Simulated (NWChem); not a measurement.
System: trans-dichloroethylene (C2H2Cl2); SMILES C(=C\Cl)/Cl

Computed with NWChem. Medium grid unless said otherwise, to which SCAN and Minnesota functionals are sensitive. Coordinates come from a PBE0/def2-SVP optimisation. Total energies of different functionals are on different scales.

| level | energy (Ha) | highest occupied level (eV) | orbital gap (eV) |
|---|---|---|---|
| LDA (Slater exchange, VWN5)/def2-TZVPD | -994.1715 | -6.38 | 4.42 |
| PBE/def2-TZVPD | -997.3717 | -6.23 | 4.49 |
| BLYP/def2-TZVPD | -997.8095 | -6.07 | 4.46 |
| TPSS/def2-TZVPD | -997.9025 | ? | ? |
| r2SCAN/def2-TZVPD | -997.7364 | -6.44 | 4.89 |
| B3LYP/def2-TZVPD | -997.8759 | -7.16 | 6.15 |
| PBE0/def2-TZVPD | -997.4481 | -7.38 | 6.60 |
| M06-2X/def2-TZVPD | -997.7791 | -8.56 | 8.67 |
| CAM-B3LYP/def2-TZVPD | -997.8264 | -8.68 | 9.00 |
| Hartree-Fock/def2-TZVPD | -995.9204 | -9.94 | 11.65 |

Problem. Fill in the missing entries.

Solution. 
- TPSS/def2-TZVPD, highest occupied level (eV): -6.27
- TPSS/def2-TZVPD, orbital gap (eV): 4.71
